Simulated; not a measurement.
# ZrTi15C16: gaps at several levels of theory, part 2 of 4

Aim: the gap, band edges and levels at named points of ZrTi15C16.

DFT PBEsol, scalar-relativistic, plane waves, PAW.

### Step 3. Rough relaxation on the coarse mesh

File input.yaml:

```yaml
crystal:
  lattice:
    - [-4.3443125, 4.3443125, -4.3443125]
    - [4.3443125, 4.3443125, 4.3443125]
    - [4.3443125, -4.3443125, -4.3443125]
  atoms:
    - { symbol: Zr, position: [0.25, 0.0, 0.75] }
    - { symbol: Ti, position: [0.0, 0.25, 0.75] }
    - { symbol: Ti, position: [0.5, 0.0, 0.5] }
    - { symbol: Ti, position: [0.75, 0.5, 0.75] }
    - { symbol: Ti, position: [0.25, 0.25, 0.5] }
    - { symbol: Ti, position: [0.5, 0.75, 0.75] }
    - { symbol: Ti, position: [0.0, 0.5, 0.5] }
    - { symbol: Ti, position: [0.75, 0.0, 0.25] }
    - { symbol: Ti, position: [0.5, 0.25, 0.25] }
    - { symbol: Ti, position: [0.75, 0.75, 0.5] }
    - { symbol: Ti, position: [0.0, 0.0, 0.0] }
    - { symbol: Ti, position: [0.25, 0.5, 0.25] }
    - { symbol: Ti, position: [0.0, 0.75, 0.25] }
    - { symbol: Ti, position: [0.75, 0.25, 0.0] }
    - { symbol: Ti, position: [0.5, 0.5, 0.0] }
    - { symbol: Ti, position: [0.25, 0.75, 0.0] }
    - { symbol: C, position: [0.25, 0.5, 0.75] }
    - { symbol: C, position: [0.0, 0.75, 0.75] }
    - { symbol: C, position: [0.5, 0.5, 0.5] }
    - { symbol: C, position: [0.75, 0.0, 0.75] }
    - { symbol: C, position: [0.25, 0.75, 0.5] }
    - { symbol: C, position: [0.5, 0.25, 0.75] }
    - { symbol: C, position: [0.0, 0.0, 0.5] }
    - { symbol: C, position: [0.75, 0.5, 0.25] }
    - { symbol: C, position: [0.5, 0.75, 0.25] }
    - { symbol: C, position: [0.75, 0.25, 0.5] }
    - { symbol: C, position: [0.0, 0.5, 0.0] }
    - { symbol: C, position: [0.25, 0.0, 0.25] }
    - { symbol: C, position: [0.0, 0.25, 0.25] }
    - { symbol: C, position: [0.75, 0.75, 0.0] }
    - { symbol: C, position: [0.5, 0.0, 0.0] }
    - { symbol: C, position: [0.25, 0.25, 0.0] }
basis:
  ecutwfc: 420
kpoints:
  mp_grid: { grid: [4, 4, 4] }
hamiltonian:
  xc: pbesol
scf:
  occupations: { method: gaussian, width: 0.1 }
output:
  forces: true
  stress: true
  eigenvalues: true
relax:
  adjacent_minimum: "off"
  f_tol: 0.05
  max_steps: 80
  cell: { stress_tol: 0.5 }
```

Command:

```console
$ dft run input.yaml --threads 4 --pin off --max-ram 10240MiB --backend cpu --events-out ev --progress --plain --runs-dir out
```

The program printed:

```text
Warning: RAYON_NUM_THREADS=4 ignored (pool sized by the plan → 4); use --threads N
Engine: dft, x86_64-unknown-linux-gnu
Pseudopotentials: kind: paw
Pseudopotential: Zr, paw, valence charge 12, recommended cutoff 420 eV (normal), Zr.paw
Pseudopotential: Ti, paw, valence charge 12, recommended cutoff 420 eV (normal), Ti.paw
Pseudopotential: C, paw, valence charge 4, recommended cutoff 420 eV (normal), C.paw
Functional definition: PBEsol
  exchange = pbesol_x
  correlation = pbesol_c
Crystal: 32 atoms, lattice volume = 327.962 Å³
Basis set: ecut = 420 eV, 6459 PW (Γ), exchange–correlation on 108×108×108 points (8 copies of the dense FFT grid, shifted against one another)
Bands: 160, of which v1, the nominal top of the filled ones, is band 128 counted from 1 (127 counted from 0)
Symmetry: 48 space group operations
Space group: Im-3m (ITA 229), of the structure as read, at distance tolerance 6.9e-5 Å
k-points: 8 of 64
Non-local potential: Zr, projectors of the file, l = 0: 3, l = 1: 2, l = 2: 2, l = 3: 2
Non-local potential: Ti, projectors of the file, l = 0: 3, l = 1: 2, l = 2: 3, l = 3: 1
Non-local potential: C, projectors of the file, l = 0: 2, l = 1: 2, l = 2: 1
PAW form: soft (Blöchl's): semilocal exchange-correlation on the pseudo side does not see the compensation charge
PAW frozen core: Zr, regenerated for the run's functional, and the local potential with it (the file was generated under x = pbe(κ = 0.804, μ = 0.2195149727645171), c = pbe(β = 0.06672455060314922))
PAW frozen core: Ti, regenerated for the run's functional, and the local potential with it (the file was generated under x = pbe(κ = 0.804, μ = 0.2195149727645171), c = pbe(β = 0.06672455060314922))
PAW frozen core: C, regenerated for the run's functional, and the local potential with it (the file was generated under x = pbe(κ = 0.804, μ = 0.2195149727645171), c = pbe(β = 0.06672455060314922))
PAW one-centre angular grid: Zr, 590 points (default); XC on 64 Gauss nodes
PAW one-centre angular grid: Ti, 590 points (default); XC on 64 Gauss nodes
PAW one-centre angular grid: C, 110 points (default); XC on 64 Gauss nodes
Initial density: superposition of atomic densities (neutral atoms: chi_scale 0, normalization atom), corrected by the library's trained network
Initial wavefunctions: pseudopotential atomic-orbital guess
Functional: x = pbesol(κ = 0.804, μ = 0.12345679012345678), c = pbesol(β = 0.046)
SCF iter   1: F=—  HF=-45212.575555 eV  |F-HF|=—  |Δ(HF+E_count)|=         —  Δρ=1.06e-2  dr2=4.27e-1  ethr=1.77e-3  ⟨swp⟩=4.0  Hψ=4613  notcnv=0
preconditioner: auto → Resta (q_TF=auto, 2.618 Å⁻¹)  ε∞=12.9  [insulator: Δε(μ)=0.160 eV  Ē_g=6.716 eV  σ=0.100 eV  W_gap=0.65  n_scr=86 (ndim 8)  ℏωp=23.2 eV  f_vac=0.000  D(μ)=5.41/eV (n_scr^D=18)  ε∞_Penn≈12.9]
SCF iter   2: F=—  HF=-45212.489168 eV  |F-HF|=—  |Δ(HF+E_count)|=   8.64e-2  Δρ=3.93e-3  dr2=4.94e-2  ethr=1.67e-4  ⟨swp⟩=2.0  Hψ=1725  notcnv=0  defer=2
SCF iter   3: F=—  HF=-45212.476397 eV  |F-HF|=—  |Δ(HF+E_count)|=   1.28e-2  Δρ=6.70e-4  dr2=8.18e-4  ethr=1.93e-5  ⟨swp⟩=2.0  Hψ=1615  notcnv=0  defer=2
SCF iter   4: F=—  HF=-45212.476457 eV  |F-HF|=—  |Δ(HF+E_count)|=   6.00e-5  Δρ=1.79e-4  dr2=4.21e-5  ethr=3.20e-7  ⟨swp⟩=2.0  Hψ=1688  notcnv=0  defer=2
SCF iter   5: F=—  HF=-45212.476284 eV  |F-HF|=—  |Δ(HF+E_count)|=   1.73e-4  Δρ=1.98e-5  dr2=1.37e-6  ethr=1.65e-8  ⟨swp⟩=2.0  Hψ=1707  notcnv=0  defer=2
SCF iter   6: F=-45212.476284 eV  HF=-45212.476284 eV  |F-HF|=3.88e-8  |Δ(HF+E_count)|=   3.29e-9  Δρ=3.58e-6  dr2=4.89e-8  ethr=3.91e-11  ⟨swp⟩=9.0  Hψ=5032  notcnv=0
SCF 1 converged in 6 iterations: F = -45212.476284 eV  dr2 = 4.89e-8
relax step   1: F+E_penalty+E_count = -45212.47628425 eV  Δ(F+E_penalty+E_count) = +0.000e0 eV  max|allowed force component| = 1.347e0 eV/Å  Δτ_max = 0.0000 Å  P = -3.795 GPa  Ω = 327.962 Å³  (6 SCF iters, dr2 threshold 1.00e-7 eV, accepted)
[... 14 lines left out ...]
relax step   2: F+E_penalty+E_count = -45212.82278684 eV  Δ(F+E_penalty+E_count) = -3.465e-1 eV  max|allowed force component| = 4.444e-2 eV/Å  Δτ_max = 0.0568 Å  P = -0.471 GPa  Ω = 323.289 Å³  energy of the carried Pulay correction = +7.744e-3 eV  (6 SCF iters, dr2 threshold 3.20e-6 eV, accepted)
[... 13 lines left out ...]
relax step   3: F+E_penalty+E_count = -45212.81519901 eV  Δ(F+E_penalty+E_count) = +7.588e-3 eV  max|allowed force component| = 4.453e-2 eV/Å  Δτ_max = 0.0000 Å  P = -0.504 GPa  Ω = 323.289 Å³  stress off target by 5.04e-1 GPa  SCF on the basis re-selected at this cell (its energy is not comparable with the rows above)  (6 SCF iters)
[... 13 lines left out ...]
relax step   4: F+E_penalty+E_count = -45212.81770944 eV  Δ(F+E_penalty+E_count) = -2.510e-3 eV  max|allowed force component| = 1.789e-3 eV/Å  Δτ_max = 0.0020 Å  P = +0.075 GPa  Ω = 322.577 Å³  energy of the carried Pulay correction = +1.184e-3 eV  (6 SCF iters, dr2 threshold 6.34e-7 eV, accepted)
[... 13 lines left out ...]
relax step   5: F+E_penalty+E_count = -45212.81650120 eV  Δ(F+E_penalty+E_count) = +1.208e-3 eV  max|allowed force component| = 1.825e-3 eV/Å  Δτ_max = 0.0000 Å  P = +0.073 GPa  Ω = 322.577 Å³  stress off target by 7.27e-2 GPa  SCF on the basis re-selected at this cell (its energy is not comparable with the rows above)  (6 SCF iters)
basis re-selected at this cell: Δ(F+E_penalty+E_count) = +1.208e-3 eV, ΔP = -0.003 GPa vs the last step (what re-selecting the basis moved, of the pressure what is left beyond the Pulay correction that the steps carried, after the strain that the cell walked since its last selection, with what the two solves' SCF thresholds leave and, on support functions, any second-order correction that the steps lacked; it is no measure of the basis error at this ecutwfc). This SCF's stress stands 7.27e-2 GPa from its target on what of the cell is left free (relax.cell.stress_tol is 5.00e-1 GPa) and its largest allowed force component is 1.83e-3 eV/Å (relax.f_tol is 5.00e-2 eV/Å): within both
SCF converged after 6 iterations
Free energy (F): -45212.816501 eV
Harris-Foulkes:  -45212.816501 eV  (|F-HF|=2.18e-11)
Internal energy: -45212.788512 eV  (E = F + TS)
E sigma→0 (E₀):  -45212.802507 eV
Entropy (-TS):   -0.027989 eV (-0.875 meV/atom)
Fermi energy:    15.032437 eV
--- Per-component energies (eV) ---
  E_band       = -1605.822797
  E_kinetic    = 5871.145121
  E_local      = -12041.813919  (includes V_loc(G=0)·N_el)
  E_nonlocal   = 606.985090
  E_hartree    = 4841.393495
  E_xc         = -2410.945888
  E_vxc        = -3011.449058  (∫ρ·V_xc dr)
  E_paw        = -19739.523158  (= ΣΔE_a)
  E_vpaw       = -2713.479145  (= ΣTr[D̂ρ^β])
  E_aug_tail   = 0.002071  (compensation charges beyond the density's cutoff)
  E_ewald      = -22342.625417
  E_core_change = 2.594093  (= ΣΔE_core)
  E_smearing   = -0.027989  (= −TS)
  E_closure    = 0.000000  (closes the sum)
  Σ components = -45212.816501   (vs F -45212.816501, Δ=0.00e0)
--- Forces (eV/Å), atoms counted from 1 ---
  atom   1  Zr     0.00000000     0.00000000     0.00000000
  atom   2  Ti    -0.00114102    -0.00000000    -0.00114102
  atom   3  Ti     0.00114102    -0.00114102    -0.00000000
  atom   4  Ti    -0.00000000    -0.00000000     0.00000000
  atom   5  Ti     0.00000000    -0.00114102    -0.00114102
  atom   6  Ti     0.00114102     0.00000000     0.00114102
  atom   7  Ti     0.00114102     0.00114102    -0.00000000
  atom   8  Ti     0.00000000    -0.00000000     0.00000000
  atom   9  Ti    -0.00114102    -0.00000000     0.00114102
  atom  10  Ti     0.00000000     0.00114102    -0.00114102
  atom  11  Ti    -0.00114102     0.00114102     0.00000000
  atom  12  Ti     0.00000000     0.00000000    -0.00000000
  atom  13  Ti     0.00114102     0.00000000    -0.00114102
  atom  14  Ti    -0.00000000    -0.00114102     0.00114102
  atom  15  Ti    -0.00114102    -0.00114102    -0.00000000
  atom  16  Ti    -0.00000000     0.00114102     0.00114102
  atom  17  C     -0.00000000     0.00000000    -0.00000000
  atom  18  C      0.00000000    -0.00182506    -0.00000000
  atom  19  C     -0.00000000     0.00000000     0.00000000
  atom  20  C      0.00000000    -0.00000000    -0.00000000
  atom  21  C     -0.00182506    -0.00000000    -0.00000000
  atom  22  C     -0.00000000     0.00182506    -0.00000000
  atom  23  C     -0.00000000    -0.00000000     0.00182506
  atom  24  C     -0.00000000    -0.00000000     0.00000000
  atom  25  C     -0.00000000     0.00000000    -0.00000000
  atom  26  C      0.00000000    -0.00000000    -0.00000000
  atom  27  C      0.00000000    -0.00000000     0.00000000
  atom  28  C      0.00000000     0.00000000     0.00000000
  atom  29  C      0.00000000    -0.00000000     0.00000000
  atom  30  C      0.00000000     0.00000000     0.00000000
  atom  31  C      0.00000000    -0.00000000    -0.00182506
  atom  32  C      0.00182506     0.00000000     0.00000000
  max |Σ_I F_I| component: 3.92e-18 eV/Å
--- Stress (GPa, compression-positive) ---
        0.072664      -0.000000      -0.000000
        0.000000       0.072664      -0.000000
        0.000000      -0.000000       0.072664
  P = ⅓ Tr σ = 0.0727 GPa (0.727 kbar)
--- Band table (eV; the first three rows and the last of 8) ---
  k-point 0: bands = ["-41.2201", "-41.1586", "-41.1586", "-41.1586", "-41.1569", "-41.1569", "-41.1569", "-41.1551", "-41.1551", "-41.1551", "-41.1308", "-41.1308", "-41.0718", "-41.0718", "-41.0609", "-32.2589", "-17.8107", "-17.8107", "-17.8107", "-17.7473", "-17.7473", "-17.7473", "-17.7453", "-17.7453", "-17.7330", "-17.7190", "-17.7190", "-17.7190", "-17.6567", "-17.6567", "-17.6567", "-17.5875", "-17.5875", "-17.5780", "-17.5780", "-17.5780", "-17.5709", "-17.5709", "-17.5709", "-17.5651", "-17.5470", "-17.5470", "-17.5470", "-17.5126", "-17.5126", "-17.5126", "-17.4369", "-17.4369", "-17.4369", "-17.4255", "-17.4255", "-17.4255", "-17.4225", "-17.4183", "-17.4183", "-17.3770", "-17.3770", "-17.3770", "-17.3527", "-17.3527", "-17.3527", "-10.6315", "-10.6315", "-10.6315", "2.6150", "4.7895", "4.7895", "4.9120", "5.2605", "5.2605", "5.3474", "5.3474", "5.3474", "5.3534", "5.3534", "5.3534", "5.5348", "5.5866", "5.5866", "5.5866", "10.4667", "10.4667", "10.4886", "10.4886", "10.4886", "10.5307", "10.5307", "10.5307", "10.5885", "10.5885", "10.5885", "10.7540", "11.6292", "11.6292", "11.6292", "12.1529", "12.1529", "12.1529", "12.1997", "12.2288", "12.2288", "12.2351", "12.2351", "12.2351", "12.2742", "12.2742", "12.3564", "12.3564", "12.3564", "12.3938", "12.3938", "12.3938", "12.4312", "12.4312", "12.4312", "12.4482", "12.6177", "12.6177", "12.6177", "13.2654", "13.2654", "13.2654", "14.9500", "14.9500", "14.9500", "15.1133", "15.1133", "15.1133", "15.7078", "15.7078", "15.7078", "16.6861", "16.6861", "16.6861", "16.8374", "16.8374", "17.1091", "17.1595", "17.1595", "17.1595", "17.2031", "17.2031", "17.2031", "17.2216", "17.2216", "17.4359", "17.4359", "17.4359", "17.8097", "17.9063", "17.9063", "18.1742", "18.2187", "18.2187", "18.2187", "18.2372", "18.2372", "18.2372", "18.3892", "18.3892"]
[... 3 lines left out ...]
--- Relaxed structure (3 steps of the walk, 3 accepted, 2 SCFs on fresh bases) ---
  F+E_penalty+E_count = -45212.81650120 eV   max|allowed force component| = 1.825e-3 eV/Å   (the final SCF, on the basis selected at the relaxed cell)
  cell:  # Å, volume = 322.5765 Å³
    - [-4.320403041748142, 4.320403041748142, -4.320403041748142]
    - [4.320403041748142, 4.320403041748142, 4.320403041748142]
    - [4.320403041748142, -4.320403041748142, -4.320403041748142]
  atoms:
    - { symbol: Zr, position: [0.25, 0.0, 0.7499999999999999] }
    - { symbol: Ti, position: [-0.0014313706874659604, 0.251431370687466, 0.7499999999999999] }
    - { symbol: Ti, position: [0.5014313706874659, -8.673617379884035e-19, 0.498568629312534] }
    - { symbol: Ti, position: [0.7499999999999998, 0.4999999999999999, 0.7499999999999998] }
    - { symbol: Ti, position: [0.24999999999999994, 0.25143137068746596, 0.498568629312534] }
    - { symbol: Ti, position: [0.5014313706874658, 0.7485686293125339, 0.7499999999999998] }
    - { symbol: Ti, position: [-0.0014313706874659736, 0.4971372586250681, 0.49856862931253404] }
    - { symbol: Ti, position: [0.7499999999999999, 0.0, 0.25] }
    - { symbol: Ti, position: [0.5014313706874658, 0.2514313706874659, 0.25286274137493187] }
    - { symbol: Ti, position: [0.747137258625068, 0.7485686293125339, 0.498568629312534] }
    - { symbol: Ti, position: [-0.0014313706874659743, -8.673617379884035e-19, 0.0014313706874659734] }
    - { symbol: Ti, position: [0.24999999999999992, 0.4999999999999999, 0.24999999999999997] }
    - { symbol: Ti, position: [-0.0014313706874659327, 0.748568629312534, 0.2471372586250682] }
    - { symbol: Ti, position: [0.7528627413749318, 0.251431370687466, 0.0014313706874659327] }
    - { symbol: Ti, position: [0.5014313706874659, 0.5028627413749319, 0.0014313706874659736] }
    - { symbol: Ti, position: [0.2500000000000001, 0.748568629312534, 0.0014313706874659604] }
    - { symbol: C, position: [0.24999999999999992, 0.49999999999999994, 0.7499999999999999] }
    - { symbol: C, position: [-0.006760899168080502, 0.7432391008319194, 0.7499999999999999] }
    - { symbol: C, position: [0.49999999999999994, 0.49999999999999994, 0.49999999999999994] }
    - { symbol: C, position: [0.7499999999999999, -1.2322428984211362e-19, 0.7499999999999999] }
    - { symbol: C, position: [0.25, 0.7432391008319194, 0.4932391008319194] }
    - { symbol: C, position: [0.5067608991680804, 0.2567608991680804, 0.7499999999999999] }
    - { symbol: C, position: [-0.006760899168080564, 0.0, 0.49323910083191935] }
    - { symbol: C, position: [0.7499999999999998, 0.49999999999999983, 0.24999999999999994] }
    - { symbol: C, position: [0.49999999999999983, 0.7499999999999998, 0.24999999999999994] }
    - { symbol: C, position: [0.7499999999999998, 0.25, 0.4999999999999999] }
    - { symbol: C, position: [0.0, 0.49999999999999994, 0.0] }
    - { symbol: C, position: [0.24999999999999997, -1.2322428984211372e-19, 0.24999999999999997] }
    - { symbol: C, position: [-1.9497514215524328e-19, 0.24999999999999997, 0.24999999999999997] }
    - { symbol: C, position: [0.7499999999999999, 0.7499999999999999, -2.1837215921387255e-20] }
    - { symbol: C, position: [0.5067608991680804, 0.0, 0.006760899168080509] }
    - { symbol: C, position: [0.24999999999999997, 0.2567608991680805, 0.006760899168080506] }
```

It took 2.7 min on 4 threads of Intel Xeon at 2.50GHz (Skylake/Cascade Lake), shared host; peak memory 1.6 GiB.

The steps of the relaxation:

```
step  E - E(step 1) (eV/cell)  largest force component (eV/Å)  pressure (GPa)  volume (Å³)
   1                   0.0000                          1.3466           -3.80       327.96
   2                  -0.3465                          0.0444           -0.47       323.29
   3                  -0.3389                          0.0445           -0.50       323.29
   4                  -0.3414                          0.0018            0.08       322.58
   5                  -0.3402                          0.0018            0.07       322.58
```

Step 1 is the start. Steps 3, 5 each repeat the geometry before them on a plane-wave basis chosen anew, so the energy can jump there without any move.

|  | before | after | change |
| --- | --- | --- | --- |
| a (Å) | 7.525 | 7.483 | -0.6 % |
| b (Å) | 7.525 | 7.483 | -0.6 % |
| c (Å) | 7.525 | 7.483 | -0.6 % |
| volume (Å³/atom) | 10.25 | 10.08 | -1.6 % |
| shortest distance (Å) | 2.172 | 2.102 | -3.2 % |
| space group (0.01 Å) | Im-3m | Im-3m | same |

Forces and stress were held to the start's 48 operations: a distortion of lower symmetry was not tested.

(Part 2 of 4 ends here.)
